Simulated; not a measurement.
# BiOBr: the cell at several levels of theory, part 3 of 3

The system is BiOBr, PbFCl type, a generated structure that needn't be the ground state.

Plane waves. Earlier steps stand in the parts before.

### 4 Relaxing with PBE-D4

Contents of input.yaml:

```yaml
crystal:
  lattice:
    - [3.9345811951, 0.0, 0.0]
    - [0.0, 3.9345811951, 0.0]
    - [0.0, 0.0, 8.1372077471]
  atoms:
    - { symbol: O, position: [0.5, 0.5, 0.0] }
    - { symbol: O, position: [0.0, 0.0, 0.0] }
    - { symbol: Bi, position: [0.5, 0.0, 0.8448817675] }
    - { symbol: Bi, position: [0.0, 0.5, 0.1551182325] }
    - { symbol: Br, position: [0.5, 0.0, 0.3454160032] }
    - { symbol: Br, position: [0.0, 0.5, 0.6545839968] }
kpoints:
  mp_grid: { grid: [6, 6, 4] }
hamiltonian:
  xc: pbe
  dispersion: d4
scf:
  occupations: { method: fermi_dirac, width: 0.02 }
relax:
  f_tol: 0.005
  cell: {}
```

Launch:

```sh
$ dft run input.yaml --threads 4 --pin off --max-ram 7372MiB --backend cpu --events-out ev --progress --plain --runs-dir out
```

The log of the run:

```text
Warning: RAYON_NUM_THREADS=4 ignored (pool sized by the plan → 4); use --threads N
Engine: dft, aarch64-unknown-linux-gnu
Pseudopotentials: kind: paw
Pseudopotential: O, paw, valence charge 6, recommended cutoff 420 eV (normal), O.paw
Pseudopotential: Bi, paw, valence charge 15, recommended cutoff 420 eV (normal), Bi.paw
Pseudopotential: Br, paw, valence charge 7, recommended cutoff 420 eV (normal), Br.paw
Functional definition: PBE
  parameter kappa = 0.804
  parameter beta = 0.06672455060314922
  exchange = pbe_x(kappa = kappa, mu = beta*pi^2/3)
  correlation = pbe_c(beta = beta)
Crystal: 6 atoms, lattice volume = 125.972 Å³
Basis set: ecut = 420 eV, 2459 PW (Γ), exchange–correlation on 54×54×120 points (8 copies of the dense FFT grid, shifted against one another)
Bands: 34, of which v1, the nominal top of the filled ones, is band 28 counted from 1 (27 counted from 0)
Symmetry: 16 space group operations
Space group: P4/nmm (ITA 129), of the structure as read, at distance tolerance 5.0e-5 Å
k-points: 30 of 144
Non-local potential: O, projectors of the file, l = 0: 2, l = 1: 2, l = 2: 1
Non-local potential: Bi, projectors of the file, l = 0: 2, l = 1: 2, l = 2: 2, l = 3: 2
Non-local potential: Br, projectors of the file, l = 0: 2, l = 1: 2, l = 2: 2
PAW form: soft (Blöchl's): semilocal exchange-correlation on the pseudo side does not see the compensation charge
PAW one-centre angular grid: O, 110 points (default); XC on 64 Gauss nodes
PAW one-centre angular grid: Bi, 590 points (default); XC on 64 Gauss nodes
PAW one-centre angular grid: Br, 110 points (default); XC on 64 Gauss nodes
Initial density: superposition of atomic densities (neutral atoms: chi_scale 0, normalization atom), corrected by the library's trained network
Initial wavefunctions: pseudopotential atomic-orbital guess
Functional: x = pbe(κ = 0.804, μ = 0.2195149727645171), c = pbe(β = 0.06672455060314922)
SCF iter   1: F=—  HF=-31498.113847 eV  |F-HF|=—  |Δ(HF+E_count)|=         —  Δρ=1.35e-3  dr2=2.13e-3  ethr=1.77e-3  ⟨swp⟩=7.1  Hψ=4823  notcnv=0
preconditioner: auto → Resta (q_TF=auto, 2.383 Å⁻¹)  ε∞=3.3  [insulator: Δε(μ)=2.221 eV  Ē_g=16.374 eV  σ=0.020 eV  W_gap=1.00  n_scr=30 (ndim 8)  ℏωp=24.8 eV  f_vac=0.002  D(μ)=0.00/eV (n_scr^D=0)  ε∞_Penn≈3.3]
SCF iter   2: F=—  HF=-31498.113298 eV  |F-HF|=—  |Δ(HF+E_count)|=   5.49e-4  Δρ=7.81e-4  dr2=1.00e-3  ethr=3.80e-6  ⟨swp⟩=3.1  Hψ=2481  notcnv=0  defer=19
SCF iter   3: F=—  HF=-31498.113778 eV  |F-HF|=—  |Δ(HF+E_count)|=   4.80e-4  Δρ=3.32e-4  dr2=1.25e-4  ethr=1.79e-6  ⟨swp⟩=3.0  Hψ=1927  notcnv=0  defer=19
SCF iter   4: F=—  HF=-31498.113750 eV  |F-HF|=—  |Δ(HF+E_count)|=   2.78e-5  Δρ=1.16e-4  dr2=1.51e-5  ethr=2.24e-7  ⟨swp⟩=2.8  Hψ=1888  notcnv=0  defer=19
SCF iter   5: F=—  HF=-31498.113747 eV  |F-HF|=—  |Δ(HF+E_count)|=   3.21e-6  Δρ=1.14e-5  dr2=1.55e-7  ethr=2.69e-8  ⟨swp⟩=2.0  Hψ=1721  notcnv=0  defer=19
SCF iter   6: F=-31498.113747 eV  HF=-31498.113747 eV  |F-HF|=1.88e-9  |Δ(HF+E_count)|=   2.13e-7  Δρ=2.33e-6  dr2=1.46e-8  ethr=1.79e-10  ⟨swp⟩=5.7  Hψ=4145  notcnv=0
SCF 1 converged in 6 iterations: F = -31498.113747 eV  dr2 = 1.46e-8
relax step   1: F+E_penalty+E_count = -31498.11374692 eV  Δ(F+E_penalty+E_count) = +0.000e0 eV  max|allowed force component| = 2.120e-2 eV/Å  Δτ_max = 0.0000 Å  P = -0.111 GPa  Ω = 125.972 Å³  (6 SCF iters, dr2 threshold 1.00e-7 eV, accepted)
Crystal: 6 atoms, lattice volume = 125.816 Å³
Initial density: handed on by an earlier stage of this run
Initial wavefunctions: those handed on with the density
iter 1 solved again at ethr=1.10e-7 eV; its pass at ethr=3.10e-3 eV (dr2=6.18e-5 eV) is discarded
SCF iter   1: F=—  HF=-31498.114001 eV  |F-HF|=—  |Δ(HF+E_count)|=         —  Δρ=2.40e-4  dr2=5.41e-5  ethr=1.10e-7  ⟨swp⟩=3.2  Hψ=4987  notcnv=0
preconditioner: auto → Resta (q_TF=auto, 2.384 Å⁻¹)  ε∞=3.3  [insulator: Δε(μ)=2.228 eV  Ē_g=16.389 eV  σ=0.020 eV  W_gap=1.00  n_scr=30 (ndim 8)  ℏωp=24.8 eV  f_vac=0.004  D(μ)=0.00/eV (n_scr^D=0)  ε∞_Penn≈3.3]
SCF iter   2: F=—  HF=-31498.113980 eV  |F-HF|=—  |Δ(HF+E_count)|=   2.04e-5  Δρ=1.05e-4  dr2=9.91e-6  ethr=9.67e-8  ⟨swp⟩=2.2  Hψ=1824  notcnv=0
SCF iter   3: F=—  HF=-31498.113988 eV  |F-HF|=—  |Δ(HF+E_count)|=   8.07e-6  Δρ=2.14e-5  dr2=4.62e-7  ethr=1.77e-8  ⟨swp⟩=2.1  Hψ=1488  notcnv=0
iter 4 did not close the SCF: its close was put off for the readings that it lacked (scf_convergence_deferred on its scf_iter line)
SCF iter   4: F=-31498.113989 eV  HF=-31498.113989 eV  |F-HF|=4.75e-9  |Δ(HF+E_count)|=   1.46e-7  Δρ=2.55e-6  dr2=8.28e-9  ethr=8.25e-10  ⟨swp⟩=2.1  Hψ=1502  notcnv=0
iter 5 did not close the SCF: its close was put off for the readings that it lacked (scf_convergence_deferred on its scf_iter line)
SCF iter   5: F=-31498.113989 eV  HF=-31498.113989 eV  |F-HF|=1.86e-10  |Δ(HF+E_count)|=   7.72e-9  Δρ=8.54e-7  dr2=8.91e-10  ethr=1.48e-11  ⟨swp⟩=2.0  Hψ=1851  notcnv=0
SCF iter   6: F=-31498.113989 eV  HF=-31498.113989 eV  |F-HF|=2.91e-11  |Δ(HF+E_count)|=  4.66e-10  Δρ=1.57e-7  dr2=3.52e-11  ethr=1.59e-12  ⟨swp⟩=2.5  Hψ=3426  notcnv=0
SCF 2 converged in 6 iterations: F = -31498.113989 eV  dr2 = 3.52e-11
relax step   2: F+E_penalty+E_count = -31498.11398862 eV  Δ(F+E_penalty+E_count) = -2.417e-4 eV  max|allowed force component| = 2.058e-2 eV/Å  Δτ_max = 0.0025 Å  P = +0.078 GPa  Ω = 125.816 Å³  energy of the carried Pulay correction = +2.116e-4 eV  (6 SCF iters, dr2 threshold 3.30e-8 eV, accepted)
Crystal: 6 atoms, lattice volume = 125.870 Å³
iter 1 solved again at ethr=2.04e-8 eV; its pass at ethr=3.10e-3 eV (dr2=1.14e-5 eV) is discarded
SCF iter   1: F=—  HF=-31498.113968 eV  |F-HF|=—  |Δ(HF+E_count)|=         —  Δρ=1.13e-4  dr2=1.01e-5  ethr=2.04e-8  ⟨swp⟩=2.9  Hψ=4914  notcnv=0
preconditioner: auto → Resta (q_TF=auto, 2.384 Å⁻¹)  ε∞=3.3  [insulator: Δε(μ)=2.229 eV  Ē_g=16.382 eV  σ=0.020 eV  W_gap=1.00  n_scr=30 (ndim 8)  ℏωp=24.8 eV  f_vac=0.004  D(μ)=0.00/eV (n_scr^D=0)  ε∞_Penn≈3.3]
SCF iter   2: F=—  HF=-31498.113953 eV  |F-HF|=—  |Δ(HF+E_count)|=   1.46e-5  Δρ=5.10e-5  dr2=2.07e-6  ethr=1.80e-8  ⟨swp⟩=2.3  Hψ=1828  notcnv=0
SCF iter   3: F=—  HF=-31498.113953 eV  |F-HF|=—  |Δ(HF+E_count)|=   1.98e-7  Δρ=1.05e-5  dr2=1.18e-7  ethr=3.69e-9  ⟨swp⟩=2.3  Hψ=1707  notcnv=0
iter 4 did not close the SCF: its close was put off for the readings that it lacked (scf_convergence_deferred on its scf_iter line)
SCF iter   4: F=-31498.113953 eV  HF=-31498.113953 eV  |F-HF|=1.06e-9  |Δ(HF+E_count)|=   3.40e-8  Δρ=1.51e-6  dr2=2.48e-9  ethr=2.12e-10  ⟨swp⟩=2.4  Hψ=1688  notcnv=0
iter 5 did not close the SCF: its close was put off for the readings that it lacked (scf_convergence_deferred on its scf_iter line)
SCF iter   5: F=-31498.113953 eV  HF=-31498.113953 eV  |F-HF|=3.64e-12  |Δ(HF+E_count)|=  7.64e-10  Δρ=4.26e-7  dr2=2.42e-10  ethr=4.44e-12  ⟨swp⟩=2.0  Hψ=1856  notcnv=0
SCF iter   6: F=-31498.113953 eV  HF=-31498.113953 eV  |F-HF|=1.09e-11  |Δ(HF+E_count)|=  7.28e-11  Δρ=7.86e-8  dr2=7.32e-12  ethr=1.00e-12  ⟨swp⟩=1.6  Hψ=2979  notcnv=0
SCF 3 converged in 6 iterations: F = -31498.113953 eV  dr2 = 7.32e-12
relax step   3: F+E_penalty+E_count = -31498.11395318 eV  Δ(F+E_penalty+E_count) = +3.544e-5 eV  max|allowed force component| = 2.337e-3 eV/Å  Δτ_max = 0.0011 Å  P = +0.006 GPa  Ω = 125.870 Å³  energy of the carried Pulay correction = +1.384e-4 eV  (6 SCF iters, dr2 threshold 2.65e-8 eV, accepted)
Initial wavefunctions: pseudopotential atomic-orbital guess (no wavefunctions were taken with the density)
iter 1 solved again at ethr=3.71e-7 eV; its pass at ethr=3.10e-3 eV (dr2=2.08e-4 eV) is discarded
SCF iter   1: F=—  HF=-31498.113772 eV  |F-HF|=—  |Δ(HF+E_count)|=         —  Δρ=6.18e-6  dr2=7.94e-9  ethr=3.71e-7  ⟨swp⟩=4.1  Hψ=8026  notcnv=0
eigensolver tolerance schedule: the retry pair's looser diagonalisation over-reported the residual by 26155.24 of it (diagonalisation noise at an unbounded share of the residual, at the tolerance the schedule requests for it); recorded, not acted on — ethr = c·dr2/N_el stays at c = 1.0e-1
preconditioner: auto → Resta (q_TF=auto, 2.384 Å⁻¹)  ε∞=3.3  [insulator: Δε(μ)=2.229 eV  Ē_g=16.383 eV  σ=0.020 eV  W_gap=1.00  n_scr=30 (ndim 8)  ℏωp=24.8 eV  f_vac=0.004  D(μ)=0.00/eV (n_scr^D=0)  ε∞_Penn≈3.3]
SCF iter   2: F=—  HF=-31498.113747 eV  |F-HF|=—  |Δ(HF+E_count)|=   2.50e-5  Δρ=2.92e-6  dr2=1.33e-9  ethr=1.42e-11  ⟨swp⟩=4.5  Hψ=3026  notcnv=0
SCF iter   3: F=—  HF=-31498.113747 eV  |F-HF|=—  |Δ(HF+E_count)|=   4.20e-9  Δρ=5.46e-7  dr2=1.21e-10  ethr=2.37e-12  ⟨swp⟩=2.3  Hψ=1589  notcnv=0
iter 4 did not close the SCF: its close was put off for the readings that it lacked (scf_convergence_deferred on its scf_iter line)
SCF iter   4: F=-31498.113747 eV  HF=-31498.113747 eV  |F-HF|=1.82e-11  |Δ(HF+E_count)|=  8.73e-11  Δρ=1.49e-7  dr2=5.21e-12  ethr=1.00e-12  ⟨swp⟩=1.3  Hψ=1031  notcnv=0
iter 5 did not close the SCF: its close was put off for the readings that it lacked (scf_convergence_deferred on its scf_iter line)
SCF iter   5: F=-31498.113747 eV  HF=-31498.113747 eV  |F-HF|=1.46e-11  |Δ(HF+E_count)|=  7.28e-12  Δρ=1.82e-8  dr2=2.67e-13  ethr=1.00e-12  ⟨swp⟩=1.0  Hψ=1020  notcnv=0
iter 6 did not close the SCF: its close was put off for the readings that it lacked (scf_convergence_deferred on its scf_iter line)
SCF iter   6: F=-31498.113747 eV  HF=-31498.113747 eV  |F-HF|=1.09e-11  |Δ(HF+E_count)|=  1.82e-11  Δρ=6.89e-9  dr2=3.28e-14  ethr=1.00e-12  ⟨swp⟩=1.1  Hψ=1022  notcnv=0
iter 7 did not close the SCF: its close was put off for the readings that it lacked (scf_convergence_deferred on its scf_iter line)
SCF iter   7: F=-31498.113747 eV  HF=-31498.113747 eV  |F-HF|=3.64e-12  |Δ(HF+E_count)|=  7.28e-12  Δρ=1.63e-9  dr2=3.15e-15  ethr=1.00e-12  ⟨swp⟩=1.0  Hψ=1021  notcnv=0
SCF iter   8: F=-31498.113747 eV  HF=-31498.113747 eV  |F-HF|=1.09e-11  |Δ(HF+E_count)|=  7.28e-12  Δρ=4.28e-10  dr2=1.60e-16  ethr=1.00e-12  ⟨swp⟩=2.2  Hψ=2582  notcnv=0
SCF 4 converged in 8 iterations: F = -31498.113747 eV  dr2 = 1.60e-16
relax step   4: F+E_penalty+E_count = -31498.11374696 eV  Δ(F+E_penalty+E_count) = +2.062e-4 eV  max|allowed force component| = 2.308e-3 eV/Å  Δτ_max = 0.0000 Å  P = +0.005 GPa  Ω = 125.870 Å³  stress off target by 7.39e-3 GPa  SCF on the basis re-selected at this cell (its energy is not comparable with the rows above)  (8 SCF iters)
basis re-selected at this cell: Δ(F+E_penalty+E_count) = +2.062e-4 eV, ΔP = -0.001 GPa vs the last step (what re-selecting the basis moved, of the pressure what is left beyond the Pulay correction that the steps carried, after the strain that the cell walked since its last selection, with what the two solves' SCF thresholds leave and, on support functions, any second-order correction that the steps lacked; it is no measure of the basis error at this ecutwfc). This SCF's stress stands 7.39e-3 GPa from its target on what of the cell is left free (relax.cell.stress_tol is 5.00e-2 GPa) and its largest allowed force component is 2.31e-3 eV/Å (relax.f_tol is 5.00e-3 eV/Å): within both
SCF converged after 8 iterations
Free energy (F): -31498.113747 eV
Harris-Foulkes:  -31498.113747 eV  (|F-HF|=1.09e-11)
Internal energy: -31498.113747 eV  (E = F + TS)
E sigma→0 (E₀):  -31498.113747 eV
Fermi energy:    8.463027 eV
--- Per-component energies (eV) ---
  E_band       = -234.129980
  E_kinetic    = 1218.860573
  E_local      = -5469.777368  (includes V_loc(G=0)·N_el)
  E_nonlocal   = 1365.500585
  E_hartree    = 2002.719398
  E_xc         = -981.526379
  E_vxc        = -686.612029  (∫ρ·V_xc dr)
  E_paw        = -26135.385229  (= ΣΔE_a)
  E_vpaw       = -667.544515  (= ΣTr[D̂ρ^β])
  E_aug_tail   = 0.003978  (compensation charges beyond the density's cutoff)
  E_ewald      = -3496.442946
  E_disp       = -2.066359  (pairwise vdW)
  E_smearing   = -0.000000  (= −TS)
  E_closure    = -0.000000  (closes the sum)
  Σ components = -31498.113747   (vs F -31498.113747, Δ=0.00e0)
--- Forces (eV/Å), atoms counted from 1 ---
  atom   1  O     -0.00000000     0.00000000    -0.00000000
  atom   2  O      0.00000000    -0.00000000     0.00000000
  atom   3  Bi     0.00000000     0.00000000     0.00230756
  atom   4  Bi     0.00000000    -0.00000000    -0.00230756
  atom   5  Br     0.00000000    -0.00000000     0.00053066
  atom   6  Br    -0.00000000     0.00000000    -0.00053066
  max |Σ_I F_I| component: 0.00e0 eV/Å
--- Stress (GPa, compression-positive) ---
        0.003574      -0.000000       0.000000
       -0.000000       0.003574      -0.000000
        0.000000      -0.000000       0.007386
  P = ⅓ Tr σ = 0.0048 GPa (0.048 kbar)
--- Relaxed structure (3 steps of the walk, 3 accepted, 1 SCFs on fresh bases) ---
  F+E_penalty+E_count = -31498.11374696 eV   max|allowed force component| = 2.308e-3 eV/Å   (the final SCF, on the basis selected at the relaxed cell)
  cell:  # Å, volume = 125.8697 Å³
    - [3.9329898943880366, -2.3619364825301946e-35, -5.290737720867635e-34]
    - [-2.3619364825301946e-35, 3.9329898943880366, -1.520496610628813e-35]
    - [-1.0941909655780818e-33, -3.144577830762903e-35, 8.137210010888248]
  atoms:
    - { symbol: O, position: [0.5, 0.5, -6.6620037621128334e-21] }
    - { symbol: O, position: [-8.476808939377698e-36, 6.3735405559230755e-37, -6.6620037621133766e-21] }
    - { symbol: Bi, position: [0.5, 2.4155718706948457e-35, 0.8449949906042831] }
    - { symbol: Bi, position: [-6.163213717577614e-35, 0.5, 0.1550050093957172] }
    - { symbol: Br, position: [0.5, -3.1867702779615265e-37, 0.3452036097855088] }
    - { symbol: Br, position: [1.485034949530081e-35, 0.5, 0.6547963902144914] }
```

Wall time 8.3 s (4 threads of Arm Neoverse V2, shared host); peak memory 0.56 GiB.

The path of the relaxation:

```csv
step,energy change (meV/atom),largest force (eV/Å),pressure (GPa),volume (Å³/atom)
1,0.0,0.0212,-0.11,20.995
2,0.0,0.0206,0.08,20.969
3,0.0,0.0023,0.01,20.978
4,0.0,0.0023,0.00,20.978
```

The table lists every geometry solved, with passes on a fresh basis, whose energies don't compare exactly with the rows above.

```
                       before   after   change
                a (Å)   3.935   3.933  -0.04 %
                c (Å)   8.137   8.137  +0.00 %
     volume (Å³/atom)  20.995  20.978  -0.08 %
shortest distance (Å)   2.337   2.336  -0.05 %
          space group  P4/nmm  P4/nmm     same
```

### 5 The cells side by side

The summary covers parts 1 to 3.

| level | a (Å) | c (Å) | volume (Å³/atom) | space group | SCF geometries |
| --- | --- | --- | --- | --- | --- |
| PBE-D3(BJ) | 3.935 | 8.137 | 20.995 | P4/nmm | 8 |
| r2SCAN+rVV10 | 3.919 | 8.159 | 20.888 | P4/nmm | 7 |
| PBE-D4 | 3.933 | 8.137 | 20.978 | P4/nmm | 4 |

The first relaxation changed the volume by +4.9 % from the start. The volume runs from r2SCAN+rVV10 (least) to PBE-D3(BJ) (most), a spread of 0.5 %, or 0.2 % in length if all axes shared it alike.
